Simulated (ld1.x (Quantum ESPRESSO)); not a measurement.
# A TM potential for Ge, from input to tests

Aim: build the potential from the settings below, then test how well it stands in for the atom: other configurations, scattering, ghost states and the plane-wave cutoff that it needs.

Program: ld1.x (Quantum ESPRESSO) 7.5. Reference atom: PBEsol, scalar-relativistic, spherical and spin-unpolarised. All values are calculated.

## (1) Settings

The settings as typed:

```
element                 : germanium (Ge, Z = 32)
type                    : norm-conserving Troullier–Martins (Kleinman–Bylander form)
frozen core             : [Ar] 3d10
valence charge          : 4
reference configuration : 4s1.75 4p2.25
partial waves           : 4s (bound): rc 1.80 bohr; 4p (bound): rc 2.00 bohr; 4d channel at 0.15 Ry: rc 1.60 bohr
local potential         : the d channel
core correction         : a·sin(br)/r model core, default radius (core density twice the valence density)
```

The nodes and maxima of the atom's own shells, from an earlier all-electron run, set the scale for the radii.

All-electron outer shells of the reference configuration (PBEsol, scalar-relativistic, ld1.x):

```tsv
shell	level (eV)	outermost node (bohr)	outermost maximum (bohr)
3p	-115.89	0.23	0.54
3d	-29.76	–	0.50
4s	-11.99	0.77	1.73
4p	-4.08	0.82	2.19
```

## (2) Generation

Input file Ge.in:

```
 &input
   title='Ge', zed=32., rel=1, dft='PBESOL', iswitch=3,
   config='[Ar] 3d10 4s1.75 4p2.25 4d-2',
   nld=3, rlderiv=2.20, eminld=-3.0, emaxld=5.0, deld=0.02
 /
 &inputp
   pseudotype=2, tm=.true., lloc=2,
   nlcc=.true.,
   file_pseudopw='Ge.UPF', file_wfcaegen='ae.wfc', file_wfcncgen='nc.wfc', file_beta='beta', file_chi='chi'
 /
3
4S  1  0   1.75   0.00  1.80  1.80  0.0
4P  2  1   2.25   0.00  2.00  2.00  0.0
4D  3  2  -2.00   0.15  1.60  1.60  0.0
 &test
   configts(1)='4s1.75 4p2.25'
 /
```

Launch:

```
ld1.x < Ge.in > Ge.out
```

What the program wrote to Ge.out (without the banner and most projector matrices):

```text
     Program LD1 v.7.5
     --------------------------- All-electron run ----------------------------

     Ge
     scalar relativistic calculation

     atomic number is 32.00
     dft =PBESOL   lsd =0 sic =0 latt =0  beta=0.20 tr2=1.0E-14
     Exchange-correlation= PBESOL
                           (   1   4  10   8   0   0   0)
     mesh =1207 r(mesh) = 100.41023 a.u. xmin = -7.00 dx = 0.01250
     1 Ry =  13.60569312 eV, c = 137.03599908

     n l     nl                  e(Ry)          e(Ha)          e(eV)
     1 0     1S 1( 2.00)      -804.9928      -402.4964    -10952.4849
     2 0     2S 1( 2.00)      -100.7729       -50.3864     -1371.0845
     2 1     2P 1( 6.00)       -88.0901       -44.0450     -1198.5265
     3 0     3S 1( 2.00)       -12.3903        -6.1951      -168.5785
     3 1     3P 1( 6.00)        -8.5175        -4.2588      -115.8867
     3 2     3D 1(10.00)        -2.1874        -1.0937       -29.7609
     4 0     4S 1( 1.75)        -0.8815        -0.4408       -11.9936
     4 1     4P 1( 2.25)        -0.2997        -0.1499        -4.0777

     final scf error:  9.5E-15 reached in  31 iterations

     Etot =   -4194.445132 Ry,   -2097.222566 Ha,  -57068.333283 eV

     Ekin =    4269.990133 Ry,    2134.995067 Ha,   58096.175393 eV
     Encl =  -10111.553823 Ry,   -5055.776911 Ha, -137574.698312 eV
     Eh   =    1802.953935 Ry,     901.476967 Ha,   24530.437954 eV
     Exc  =    -155.835377 Ry,     -77.917689 Ha,   -2120.248318 eV

     normalization and overlap integrals

     s(1S/1S) =  1.000000  <r> =   0.0470  <r2> =    0.0030  r(max) =   0.0309
     s(2S/2S) =  1.000000  <r> =   0.2102  <r2> =    0.0521  r(max) =   0.1754
     s(2P/2P) =  1.000000  <r> =   0.1838  <r2> =    0.0414  r(max) =   0.1418
     s(3S/3S) =  1.000000  <r> =   0.6247  <r2> =    0.4503  r(max) =   0.5402
     s(3P/3P) =  1.000000  <r> =   0.6474  <r2> =    0.4936  r(max) =   0.5402
     s(3D/3D) =  1.000000  <r> =   0.7362  <r2> =    0.6960  r(max) =   0.5012
     s(4S/4S) =  1.000000  <r> =   2.1069  <r2> =    5.1344  r(max) =   1.7277
     s(4P/4P) =  1.000000  <r> =   2.8540  <r2> =    9.7133  r(max) =   2.1908

     ------------------------ End of All-electron run ------------------------

     --------------------- Generating NC pseudopotential ---------------------

      Generating local pot.: lloc=2, matching radius rcloc =   1.6000

      Computing core charge for nlcc:

       r > 1.40 : true rho core
       r < 1.40 : rho core = a sin(br)/r    a=   3.85  b=   1.92

      Integrated core pseudo-charge :   3.72

      Wfc   4S  rcut= 1.794  Using Troullier-Martins method

      Wfc   4P  rcut= 1.982  Using Troullier-Martins method

     ------------------- End of pseudopotential generation -------------------

     [... the all-electron block is printed once more ...]


     Computing logarithmic derivative in   2.20457
     Computing logarithmic derivative in   2.20457
     Computing the partial wave expansion
     R is outside the sphere for l=    0 j= 0.00
     R is outside the sphere for l=    1 j= 0.00
       no projector for channel:   2

     ---------------------- Testing the pseudopotential ----------------------

     Ge
     scalar relativistic calculation

     atomic number is 32.00   valence charge is  4.00
     dft =PBESOL   lsd =0 sic =0 latt =0  beta=0.20 tr2=1.0E-14
     mesh =1207 r(mesh) = 100.41023 xmin = -7.00 dx = 0.01250

     n l     nl             e AE (Ry)        e PS (Ry)    De AE-PS (Ry)
     1 0     4S   1( 1.75)       -0.88151       -0.88151        0.00000
     2 1     4P   1( 2.25)       -0.29971       -0.29971       -0.00000

     eps = 3.3E-15  iter =  4

     Etot =   -4194.445132 Ry,   -2097.222566 Ha,  -57068.333283 eV
     Etotps =   -11.335649 Ry,      -5.667825 Ha,    -154.229365 eV

     Ekin =       2.659713 Ry,       1.329857 Ha,      36.187243 eV
     Encl =     -10.093957 Ry,      -5.046979 Ha,    -137.335286 eV
     Ehrt =       5.765353 Ry,       2.882676 Ha,      78.441619 eV
     Ecxc =      -6.220489 Ry,      -3.110244 Ha,     -84.634058 eV
     (Ecc =      -3.788970 Ry,      -1.894485 Ha,     -51.551559 eV)
     Epseu=      -3.446269 Ry,      -1.723135 Ha,     -46.888882 eV

     ---------------------- End of pseudopotential test ----------------------
```

Wall time 2.1 s (1 thread of Intel Xeon 6975P-C, shared host). (Generation and the later configuration tests together.)

Partial waves on a coarse radial grid (AE all-electron, PS pseudo):

| r (bohr) | 4p AE | 4p PS | 4s AE | 4s PS |
| --- | --- | --- | --- | --- |
| 0.100 | 0.1497 | 0.0026 | 0.1574 | 0.0214 |
| 0.200 | 0.0459 | 0.0105 | 0.1349 | 0.0441 |
| 0.300 | -0.1302 | 0.0237 | -0.1393 | 0.0694 |
| 0.400 | -0.2331 | 0.0423 | -0.3187 | 0.0985 |
| 0.500 | -0.2476 | 0.0662 | -0.3428 | 0.1332 |
| 0.600 | -0.1998 | 0.0955 | -0.2554 | 0.1748 |
| 0.700 | -0.1175 | 0.1301 | -0.1108 | 0.2247 |
| 0.800 | -0.0207 | 0.1697 | 0.0521 | 0.2835 |
| 0.900 | 0.0784 | 0.2140 | 0.2101 | 0.3508 |
| 1.000 | 0.1726 | 0.2620 | 0.3512 | 0.4245 |
| 1.100 | 0.2585 | 0.3124 | 0.4701 | 0.5007 |
| 1.200 | 0.3343 | 0.3637 | 0.5658 | 0.5741 |
| 1.300 | 0.3998 | 0.4138 | 0.6394 | 0.6392 |
| 1.400 | 0.4552 | 0.4608 | 0.6931 | 0.6915 |
| 1.500 | 0.5012 | 0.5029 | 0.7293 | 0.7285 |
| 1.600 | 0.5386 | 0.5390 | 0.7508 | 0.7506 |
| 1.700 | 0.5682 | 0.5682 | 0.7599 | 0.7598 |
| 1.800 | 0.5907 | 0.5907 | 0.7587 | 0.7587 |
| 1.900 | 0.6071 | 0.6071 | 0.7492 | 0.7492 |
| 2.000 | 0.6179 | 0.6179 | 0.7332 | 0.7332 |
| 2.100 | 0.6239 | 0.6239 | 0.7120 | 0.7120 |
| 2.200 | 0.6258 | 0.6258 | 0.6870 | 0.6870 |
| 2.300 | 0.6241 | 0.6241 | 0.6593 | 0.6593 |
| 2.400 | 0.6194 | 0.6194 | 0.6296 | 0.6296 |
| 2.500 | 0.6120 | 0.6120 | 0.5987 | 0.5987 |
| 2.600 | 0.6025 | 0.6025 | 0.5673 | 0.5673 |

(Part 1 of 2 ends here.)
